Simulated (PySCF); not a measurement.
# CH₅AlClN: core binding energies at several levels of theory, part 2 of 3

PySCF 2.14.0. Atoms count from 0.

### 6 Core-electron binding energies: PBE, X2C

The job: settings as JSON, then the geometry in Å.

```
{"job": {"kind": "xps", "xc": "PBE"}, "charge": 0, "multiplicity": 1}
C     -1.029569     0.187271     0.168860
N      0.379623    -0.113425     0.272320
Al     1.710347     1.028837     0.484553
Cl     3.661704     0.235423     0.532711
H     -1.628796    -0.301667     0.958247
H     -1.458885    -0.113599    -0.804518
H     -1.196651     1.271776     0.268733
H      0.575493    -1.106778     0.190942
H      1.455127     2.574284     0.631024
```

With the program's defaults for keys left out, this is: delta-SCF UKS PBE, pcX-2 on the ionised atom, pcseg-1 elsewhere, spin-free X2C.

What it wrote:

```text
ground state, core basis on atom 0 (C), 120 functions
  cycle   1  E = -799.73470898  |g| = 5.48e-01
  cycle   2  E = -799.37556642  |g| = 1.27e+00
  cycle   3  E = -799.80120064  |g| = 2.23e-01
  cycle   4  E = -799.81504647  |g| = 5.36e-02
  cycle   5  E = -799.81580381  |g| = 1.84e-02
  cycle   6  E = -799.81590909  |g| = 3.59e-03
  cycle   7  E = -799.81591192  |g| = 1.08e-03
  cycle   8  E = -799.81591316  |g| = 3.79e-04
  E(ground) = -799.81465858 Eh
hole in C 1s of atom 0
  cycle   1  E = -788.57722512  |g| = 1.52e+00
  cycle   2  E = -785.73480356  |g| = 2.64e+00
  cycle   3  E = -788.70778692  |g| = 8.39e-01
  cycle   4  E = -789.00068258  |g| = 5.46e-01
  cycle   5  E = -789.11370475  |g| = 1.43e-01
  cycle   6  E = -789.12305775  |g| = 5.47e-02
  cycle   7  E = -789.12479502  |g| = 1.56e-02
  cycle   8  E = -789.12494905  |g| = 3.33e-03
  cycle   9  E = -789.12495783  |g| = 5.34e-04
  cycle  10  E = -789.12495834  |g| = 1.59e-04
  E(ion) = -789.12381319 Eh   <S^2> = 0.7609   hole on atom = 1.000   binding energy = 290.913 eV
ground state, core basis on atom 1 (N), 120 functions
  cycle   1  E = -799.82955053  |g| = 9.19e-02
  cycle   2  E = -799.82911613  |g| = 5.09e-02
  cycle   3  E = -799.82852072  |g| = 7.29e-02
  cycle   4  E = -799.82967212  |g| = 4.99e-03
  cycle   5  E = -799.82967760  |g| = 8.29e-04
  cycle   6  E = -799.82967623  |g| = 1.38e-04
  E(ground) = -799.82853221 Eh
hole in N 1s of atom 1
  cycle   1  E = -784.28638654  |g| = 1.89e+00
  cycle   2  E = -783.12668921  |g| = 2.40e+00
  cycle   3  E = -784.91407327  |g| = 4.25e-01
  cycle   4  E = -784.94336909  |g| = 2.85e-01
  cycle   5  E = -784.99486030  |g| = 7.42e-02
  cycle   6  E = -784.99816720  |g| = 8.36e-03
  cycle   7  E = -784.99820242  |g| = 3.43e-03
  cycle   8  E = -784.99820883  |g| = 9.55e-04
  cycle   9  E = -784.99820858  |g| = 2.33e-04
  E(ion) = -784.99718301 Eh   <S^2> = 0.7589   hole on atom = 1.000   binding energy = 403.582 eV
ground state, core basis on atom 2 (Al), 131 functions
  cycle   1  E = -799.86255663  |g| = 2.28e-01
  cycle   2  E = -799.86235348  |g| = 5.41e-02
  cycle   3  E = -799.86158160  |g| = 7.44e-02
  cycle   4  E = -799.86275011  |g| = 2.23e-02
  cycle   5  E = -799.86285822  |g| = 3.24e-03
  cycle   6  E = -799.86286065  |g| = 3.55e-04
  E(ground) = -799.86280945 Eh
hole in Al 1s of atom 2
  cycle   1  E = -741.34642367  |g| = 4.04e+00
  cycle   2  E = -740.79086893  |g| = 2.43e+00
  cycle   3  E = -741.56933099  |g| = 1.13e+00
  cycle   4  E = -742.21093424  |g| = 5.75e-01
  cycle   5  E = -742.31812787  |g| = 3.15e-01
  cycle   6  E = -742.36473149  |g| = 1.11e-01
  cycle   7  E = -742.37211303  |g| = 3.02e-02
  cycle   8  E = -742.37275836  |g| = 8.65e-03
  cycle   9  E = -742.37279411  |g| = 2.40e-03
  cycle  10  E = -742.37279898  |g| = 4.84e-04
  E(ion) = -742.37270339 Eh   <S^2> = 0.7521   hole on atom = 1.000   binding energy = 1564.385 eV
hole in Al 2p of atom 2
  cycle   1  E = -796.62363949  |g| = 1.08e+00
  cycle   2  E = -796.11862122  |g| = 1.31e+00
  cycle   3  E = -796.71121581  |g| = 5.64e-01
  cycle   4  E = -796.88578189  |g| = 1.93e-01
  cycle   5  E = -796.89346744  |g| = 1.24e-01
  cycle   6  E = -796.90114830  |g| = 4.60e-02
  cycle   7  E = -796.90266394  |g| = 8.04e-03
  cycle   8  E = -796.90269618  |g| = 3.03e-03
  cycle   9  E = -796.90270017  |g| = 7.63e-04
  cycle  10  E = -796.90270167  |g| = 2.17e-04
  E(ion) = -796.90258979 Eh   <S^2> = 0.7570   hole on atom = 1.003   binding energy = 80.552 eV
  2p3/2 = 80.281 eV   2p1/2 = 80.734 eV
ground state, core basis on atom 3 (Cl), 131 functions
  cycle   1  E = -800.00200913  |g| = 4.13e-01
  cycle   2  E = -800.00162378  |g| = 6.94e-02
  cycle   3  E = -799.99900774  |g| = 1.21e-01
  cycle   4  E = -800.00242354  |g| = 2.42e-02
  cycle   5  E = -800.00254850  |g| = 5.11e-03
  cycle   6  E = -800.00255650  |g| = 9.05e-04
  cycle   7  E = -800.00255458  |g| = 1.72e-04
  E(ground) = -800.00126294 Eh
hole in Cl 1s of atom 3
  cycle   1  E = -694.97922700  |g| = 5.56e+00
  cycle   2  E = -695.27362301  |g| = 2.37e+00
  cycle   3  E = -695.77068198  |g| = 1.01e+00
  cycle   4  E = -695.94725546  |g| = 7.39e-01
  cycle   5  E = -696.19397455  |g| = 2.83e-01
  cycle   6  E = -696.23480760  |g| = 3.62e-02
  cycle   7  E = -696.23528689  |g| = 2.00e-02
  cycle   8  E = -696.23547109  |g| = 3.78e-03
  cycle   9  E = -696.23547809  |g| = 1.57e-03
  cycle  10  E = -696.23547857  |g| = 2.20e-04
  E(ion) = -696.23424531 Eh   <S^2> = 0.7509   hole on atom = 1.000   binding energy = 2823.644 eV
hole in Cl 2p of atom 3
  cycle   1  E = -791.99862211  |g| = 1.67e+00
  cycle   2  E = -791.87773641  |g| = 1.39e+00
  cycle   3  E = -792.33439018  |g| = 4.92e-01
  cycle   4  E = -792.42392120  |g| = 2.82e-01
  cycle   5  E = -792.45974219  |g| = 5.84e-02
  cycle   6  E = -792.46169878  |g| = 1.90e-02
  cycle   7  E = -792.46186545  |g| = 4.91e-03
  cycle   8  E = -792.46188047  |g| = 9.34e-04
  cycle   9  E = -792.46188113  |g| = 1.00e-04
  E(ion) = -792.46077426 Eh   <S^2> = 0.7512   hole on atom = 1.001   binding energy = 205.187 eV
  2p3/2 = 204.557 eV   2p1/2 = 206.214 eV
```

It took 14 s on 1 thread of Arm Neoverse V1, shared host; peak memory 0.5 GiB.

The holes in one table. −ε is the ground-state orbital energy:

```csv
hole,stands for,environment,ΔSCF (eV; 2p as the shell's mean),−ε (eV),⟨S²⟩
C1s on C0,C0,methyl carbon bonded to N,290.91,269.9,0.761
N1s on N1,N1,"nitrogen bonded to C, Al, H",403.58,380.5,0.759
Al1s on Al2,Al2,"aluminium bonded to Cl, N, H",1564.39,1509.8,0.752
Al2p on Al2,Al2,"aluminium bonded to Cl, N, H",80.43,69.1,0.757
Cl1s on Cl3,Cl3,chlorine bonded to Al,2823.64,2747.9,0.751
Cl2p on Cl3,Cl3,chlorine bonded to Al,205.11,189.7,0.751
```

With the spin-orbit splitting: Al2 2p3/2 80.28, 2p1/2 80.73 eV; Cl3 2p3/2 204.56, 2p1/2 206.21 eV. The table gives each 2p level as the mean over the whole 2p shell (two parts 2p3/2, one part 2p1/2), which differs a little from the single hole in the log.

### 7 Core holes by ΔSCF: HF, X2C

Same as in step 6 but for these lines:

```diff
@@ -1,2 +1,2 @@
-{"job": {"kind": "xps", "xc": "PBE"}, "charge": 0, "multiplicity": 1}
+{"job": {"kind": "xps", "xc": "HF"}, "charge": 0, "multiplicity": 1}
 C     -1.029569     0.187271     0.168860
```

Method: delta-SCF UKS HF, pcX-2 on the ionised atom, pcseg-1 elsewhere, spin-free X2C.

What it wrote:

```text
ground state, core basis on atom 0 (C), 120 functions
  cycle   1  E = -798.34311146  |g| = 3.59e-01
  cycle   2  E = -798.38649371  |g| = 1.23e-01
  cycle   3  E = -798.39096172  |g| = 4.08e-02
  cycle   4  E = -798.39151918  |g| = 1.11e-02
  cycle   5  E = -798.39155354  |g| = 2.12e-03
  cycle   6  E = -798.39155630  |g| = 6.40e-04
  cycle   7  E = -798.39155654  |g| = 2.16e-04
  E(ground) = -798.39155654 Eh
hole in C 1s of atom 0
  cycle   1  E = -787.12814999  |g| = 1.49e+00
  cycle   2  E = -787.48596927  |g| = 7.49e-01
  cycle   3  E = -787.66676660  |g| = 1.05e-01
  cycle   4  E = -787.67145102  |g| = 2.47e-02
  cycle   5  E = -787.67204308  |g| = 1.65e-02
  cycle   6  E = -787.67250864  |g| = 9.33e-03
  cycle   7  E = -787.67274547  |g| = 2.61e-03
  cycle   8  E = -787.67276191  |g| = 6.51e-04
  cycle   9  E = -787.67276260  |g| = 2.10e-04
  E(ion) = -787.67276260 Eh   <S^2> = 0.7899   hole on atom = 1.000   binding energy = 291.673 eV
ground state, core basis on atom 1 (N), 120 functions
  cycle   1  E = -798.40793389  |g| = 3.29e-02
  cycle   2  E = -798.40807857  |g| = 6.28e-03
  cycle   3  E = -798.40808806  |g| = 3.19e-03
  cycle   4  E = -798.40809038  |g| = 5.76e-04
  cycle   5  E = -798.40809053  |g| = 1.84e-04
  E(ground) = -798.40809053 Eh
hole in N 1s of atom 1
  cycle   1  E = -782.85952538  |g| = 1.85e+00
  cycle   2  E = -783.27293281  |g| = 1.04e+00
  cycle   3  E = -783.56073843  |g| = 1.07e-01
  cycle   4  E = -783.56492419  |g| = 2.17e-02
  cycle   5  E = -783.56544713  |g| = 1.19e-02
  cycle   6  E = -783.56566280  |g| = 4.95e-03
  cycle   7  E = -783.56570474  |g| = 1.57e-03
  cycle   8  E = -783.56570875  |g| = 4.36e-04
  E(ion) = -783.56570875 Eh   <S^2> = 0.7770   hole on atom = 1.000   binding energy = 403.882 eV
ground state, core basis on atom 2 (Al), 131 functions
  cycle   1  E = -798.44314369  |g| = 6.55e-02
  cycle   2  E = -798.44339541  |g| = 1.09e-02
  cycle   3  E = -798.44341308  |g| = 5.56e-03
  cycle   4  E = -798.44342021  |g| = 8.46e-04
  cycle   5  E = -798.44342048  |g| = 2.22e-04
  E(ground) = -798.44342048 Eh
hole in Al 1s of atom 2
  cycle   1  E = -739.83034580  |g| = 3.96e+00
  cycle   2  E = -740.71564613  |g| = 9.70e-01
  cycle   3  E = -740.80845885  |g| = 1.02e-01
  cycle   4  E = -740.81207444  |g| = 4.04e-02
  cycle   5  E = -740.81287606  |g| = 7.68e-03
  cycle   6  E = -740.81292759  |g| = 3.77e-03
  cycle   7  E = -740.81294779  |g| = 1.90e-03
  cycle   8  E = -740.81296148  |g| = 1.28e-03
  cycle   9  E = -740.81297118  |g| = 8.68e-04
  cycle  10  E = -740.81297703  |g| = 5.27e-04
  cycle  11  E = -740.81297933  |g| = 2.85e-04
  E(ion) = -740.81297933 Eh   <S^2> = 0.7565   hole on atom = 1.000   binding energy = 1568.204 eV
hole in Al 2p of atom 2
  cycle   1  E = -795.22210148  |g| = 1.06e+00
  cycle   2  E = -795.45680124  |g| = 3.49e-01
  cycle   3  E = -795.48211441  |g| = 4.38e-02
  cycle   4  E = -795.48316204  |g| = 1.95e-02
  cycle   5  E = -795.48344725  |g| = 7.20e-03
  cycle   6  E = -795.48355523  |g| = 5.52e-03
  cycle   7  E = -795.48365016  |g| = 4.07e-03
  cycle   8  E = -795.48377615  |g| = 2.26e-03
  cycle   9  E = -795.48381868  |g| = 8.83e-04
  cycle  10  E = -795.48382274  |g| = 3.66e-04
  E(ion) = -795.48382274 Eh   <S^2> = 0.7784   hole on atom = 1.003   binding energy = 80.535 eV
  2p3/2 = 80.363 eV   2p1/2 = 80.765 eV
ground state, core basis on atom 3 (Cl), 131 functions
  cycle   1  E = -798.57597958  |g| = 1.15e-01
  cycle   2  E = -798.57615837  |g| = 9.30e-03
  cycle   3  E = -798.57616607  |g| = 2.66e-03
  cycle   4  E = -798.57616738  |g| = 8.77e-04
  cycle   5  E = -798.57616762  |g| = 2.76e-04
  E(ground) = -798.57616762 Eh
hole in Cl 1s of atom 3
  cycle   1  E = -693.38913652  |g| = 5.42e+00
  cycle   2  E = -694.49485635  |g| = 1.14e+00
  cycle   3  E = -694.60245872  |g| = 9.69e-02
  cycle   4  E = -694.60394489  |g| = 1.35e-02
  cycle   5  E = -694.60401029  |g| = 5.23e-03
  cycle   6  E = -694.60402610  |g| = 1.77e-03
  cycle   7  E = -694.60402886  |g| = 4.90e-04
  E(ion) = -694.60402886 Eh   <S^2> = 0.7525   hole on atom = 1.000   binding energy = 2829.226 eV
hole in Cl 2p of atom 3
  cycle   1  E = -790.56992492  |g| = 1.63e+00
  cycle   2  E = -790.97470429  |g| = 5.48e-01
  cycle   3  E = -791.01626755  |g| = 2.82e-02
  cycle   4  E = -791.01667952  |g| = 1.08e-02
  cycle   5  E = -791.01675165  |g| = 5.14e-03
  cycle   6  E = -791.01677523  |g| = 1.88e-03
  cycle   7  E = -791.01677974  |g| = 5.24e-04
  cycle   8  E = -791.01678018  |g| = 2.27e-04
  E(ion) = -791.01678018 Eh   <S^2> = 0.7569   hole on atom = 1.001   binding energy = 205.701 eV
  2p3/2 = 205.153 eV   2p1/2 = 206.759 eV
```

Wall time 15 s (1 thread of Arm Neoverse V1, shared host); peak memory 0.5 GiB.

Binding energies by hole, beside the orbital energy of the ground state; the difference holds orbital relaxation and, for a density functional, its self-interaction error:

```
       hole  stands for                   environment  ΔSCF (eV; 2p as the shell's mean)  −ε (eV)   ⟨S²⟩
  C1s on C0          C0     methyl carbon bonded to N                             291.67    306.5  0.790
  N1s on N1          N1   nitrogen bonded to C, Al, H                             403.88    423.1  0.777
Al1s on Al2         Al2  aluminium bonded to Cl, N, H                            1568.20   1594.9  0.756
Al2p on Al2         Al2  aluminium bonded to Cl, N, H                              80.50     87.6  0.778
Cl1s on Cl3         Cl3         chlorine bonded to Al                            2829.23   2862.3  0.753
Cl2p on Cl3         Cl3         chlorine bonded to Al                             205.69    217.8  0.757
```

With the spin-orbit splitting: Al2 2p3/2 80.36, 2p1/2 80.76 eV; Cl3 2p3/2 205.15, 2p1/2 206.76 eV. The table gives each 2p level as the mean over the whole 2p shell (two parts 2p3/2, one part 2p1/2), which differs a little from the single hole in the log.

### 8 Core holes by ΔSCF: SCAN, X2C

Same as in step 7 but for these lines:

```diff
@@ -1,2 +1,2 @@
-{"job": {"kind": "xps", "xc": "HF"}, "charge": 0, "multiplicity": 1}
+{"job": {"kind": "xps", "basis": "pcX-1"}, "charge": 0, "multiplicity": 1}
 C     -1.029569     0.187271     0.168860
```

Method: delta-SCF UKS SCAN, pcX-1 on the ionised atom, pcseg-1 elsewhere, spin-free X2C.

What it wrote:

```text
ground state, core basis on atom 0 (C), 99 functions
  cycle   1  E = -800.16004803  |g| = 5.25e-01
  cycle   2  E = -799.96910685  |g| = 9.87e-01
  cycle   3  E = -800.22346851  |g| = 1.56e-01
  cycle   4  E = -800.23027846  |g| = 3.94e-02
  cycle   5  E = -800.23071981  |g| = 1.20e-02
  cycle   6  E = -800.23076139  |g| = 2.28e-03
  cycle   7  E = -800.23076354  |g| = 9.48e-04
  cycle   8  E = -800.23076409  |g| = 3.06e-04
  E(ground) = -800.26981853 Eh
hole in C 1s of atom 0
  cycle   1  E = -788.95882837  |g| = 1.50e+00
  cycle   2  E = -787.77285677  |g| = 2.05e+00
  cycle   3  E = -789.40100063  |g| = 4.40e-01
  cycle   4  E = -789.45821293  |g| = 3.17e-01
  cycle   5  E = -789.50534520  |g| = 7.45e-02
  cycle   6  E = -789.50760695  |g| = 1.73e-02
  cycle   7  E = -789.50776737  |g| = 7.33e-03
  cycle   8  E = -789.50781206  |g| = 3.52e-03
  cycle   9  E = -789.50782395  |g| = 1.39e-03
  cycle  10  E = -789.50782713  |g| = 3.54e-04
  E(ion) = -789.54571111 Eh   <S^2> = 0.7707   hole on atom = 1.000   binding energy = 291.818 eV
ground state, core basis on atom 1 (N), 99 functions
  cycle   1  E = -800.23111925  |g| = 5.00e-02
  cycle   2  E = -800.23046259  |g| = 7.32e-02
  cycle   3  E = -800.23159183  |g| = 1.16e-02
  cycle   4  E = -800.23161473  |g| = 5.70e-03
  cycle   5  E = -800.23162394  |g| = 3.19e-04
  E(ground) = -800.26928014 Eh
hole in N 1s of atom 1
  cycle   1  E = -784.66290796  |g| = 1.86e+00
  cycle   2  E = -784.01445165  |g| = 2.06e+00
  cycle   3  E = -785.31525317  |g| = 3.85e-01
  cycle   4  E = -785.35832434  |g| = 1.31e-01
  cycle   5  E = -785.36837578  |g| = 4.92e-02
  cycle   6  E = -785.37006151  |g| = 6.37e-03
  cycle   7  E = -785.37008407  |g| = 2.50e-03
  cycle   8  E = -785.37008642  |g| = 1.03e-03
  cycle   9  E = -785.37008768  |g| = 2.89e-04
  E(ion) = -785.40710602 Eh   <S^2> = 0.7649   hole on atom = 1.000   binding energy = 404.420 eV
ground state, core basis on atom 2 (Al), 111 functions
  cycle   1  E = -800.30648721  |g| = 1.57e-01
  cycle   2  E = -800.30601089  |g| = 6.78e-02
  cycle   3  E = -800.30556051  |g| = 7.41e-02
  cycle   4  E = -800.30685299  |g| = 1.14e-02
  cycle   5  E = -800.30687225  |g| = 1.14e-03
  cycle   6  E = -800.30687371  |g| = 1.61e-04
  E(ground) = -800.31097112 Eh
hole in Al 1s of atom 2
  cycle   1  E = -741.70058196  |g| = 3.97e+00
  cycle   2  E = -741.61258728  |g| = 2.10e+00
  cycle   3  E = -742.16123127  |g| = 9.33e-01
  cycle   4  E = -742.60642978  |g| = 4.29e-01
  cycle   5  E = -742.67272233  |g| = 2.09e-01
  cycle   6  E = -742.69551148  |g| = 6.55e-02
  cycle   7  E = -742.69824172  |g| = 1.65e-02
  cycle   8  E = -742.69842691  |g| = 4.90e-03
  cycle   9  E = -742.69843901  |g| = 1.58e-03
  cycle  10  E = -742.69844250  |g| = 5.89e-04
  cycle  11  E = -742.69844240  |g| = 3.82e-04
  E(ion) = -742.70520028 Eh   <S^2> = 0.7532   hole on atom = 1.000   binding energy = 1567.533 eV
hole in Al 2p of atom 2
  cycle   1  E = -797.03564854  |g| = 1.07e+00
  cycle   2  E = -796.79163759  |g| = 1.08e+00
  cycle   3  E = -797.17530460  |g| = 4.71e-01
  cycle   4  E = -797.30138424  |g| = 1.43e-01
  cycle   5  E = -797.30620662  |g| = 8.63e-02
  cycle   6  E = -797.31025877  |g| = 3.09e-02
  cycle   7  E = -797.31094338  |g| = 5.92e-03
  cycle   8  E = -797.31097076  |g| = 2.74e-03
  cycle   9  E = -797.31097988  |g| = 1.47e-03
  cycle  10  E = -797.31098689  |g| = 9.67e-04
  cycle  11  E = -797.31099121  |g| = 2.82e-04
  E(ion) = -797.32097687 Eh   <S^2> = 0.7625   hole on atom = 1.003   binding energy = 81.362 eV
  2p3/2 = 80.982 eV   2p1/2 = 81.493 eV
ground state, core basis on atom 3 (Cl), 111 functions
  cycle   1  E = -800.41178977  |g| = 3.13e-01
  cycle   2  E = -800.41186418  |g| = 3.40e-02
  cycle   3  E = -800.41171325  |g| = 4.07e-02
  cycle   4  E = -800.41214423  |g| = 5.67e-03
  cycle   5  E = -800.41214587  |g| = 3.30e-03
  cycle   6  E = -800.41214850  |g| = 4.99e-04
  E(ground) = -800.43479647 Eh
hole in Cl 1s of atom 3
  cycle   1  E = -695.22738580  |g| = 5.47e+00
  cycle   2  E = -695.92476669  |g| = 2.03e+00
  cycle   3  E = -696.32375157  |g| = 5.97e-01
  cycle   4  E = -696.35641590  |g| = 4.56e-01
  cycle   5  E = -696.46014869  |g| = 1.23e-01
  cycle   6  E = -696.46787133  |g| = 1.87e-02
  cycle   7  E = -696.46797748  |g| = 9.95e-03
  cycle   8  E = -696.46802653  |g| = 3.10e-03
  cycle   9  E = -696.46803022  |g| = 6.82e-04
  cycle  10  E = -696.46803075  |g| = 1.05e-04
  E(ion) = -696.50090309 Eh   <S^2> = 0.7520   hole on atom = 1.000   binding energy = 2828.185 eV
hole in Cl 2p of atom 3
  cycle   1  E = -792.36297276  |g| = 1.70e+00
  cycle   2  E = -792.51794333  |g| = 1.13e+00
  cycle   3  E = -792.78825005  |g| = 2.52e-01
  cycle   4  E = -792.79111543  |g| = 2.39e-01
  cycle   5  E = -792.82104334  |g| = 2.79e-02
  cycle   6  E = -792.82150857  |g| = 8.95e-03
  cycle   7  E = -792.82154653  |g| = 2.97e-03
  cycle   8  E = -792.82155190  |g| = 6.36e-04
  cycle   9  E = -792.82155258  |g| = 1.13e-04
  E(ion) = -792.85493321 Eh   <S^2> = 0.7516   hole on atom = 1.001   binding energy = 206.259 eV
  2p3/2 = 205.666 eV   2p1/2 = 207.308 eV
```

Wall time 17 s (1 thread of Arm Neoverse V1, shared host); peak memory 0.5 GiB.

Binding energies by hole, beside the orbital energy of the ground state; the difference holds orbital relaxation and, for a density functional, its self-interaction error:

```csv
hole,stands for,environment,ΔSCF (eV; 2p as the shell's mean),−ε (eV),⟨S²⟩
C1s on C0,C0,methyl carbon bonded to N,291.82,274.4,0.771
N1s on N1,N1,"nitrogen bonded to C, Al, H",404.42,385.5,0.765
Al1s on Al2,Al2,"aluminium bonded to Cl, N, H",1567.53,1518.7,0.753
Al2p on Al2,Al2,"aluminium bonded to Cl, N, H",81.15,71.3,0.763
Cl1s on Cl3,Cl3,chlorine bonded to Al,2828.19,2763.3,0.752
Cl2p on Cl3,Cl3,chlorine bonded to Al,206.21,193.0,0.752
```

With the spin-orbit splitting: Al2 2p3/2 80.98, 2p1/2 81.49 eV; Cl3 2p3/2 205.67, 2p1/2 207.31 eV. The table gives each 2p level as the mean over the whole 2p shell (two parts 2p3/2, one part 2p1/2), which differs a little from the single hole in the log.

(Continued in part 3 of 3.)
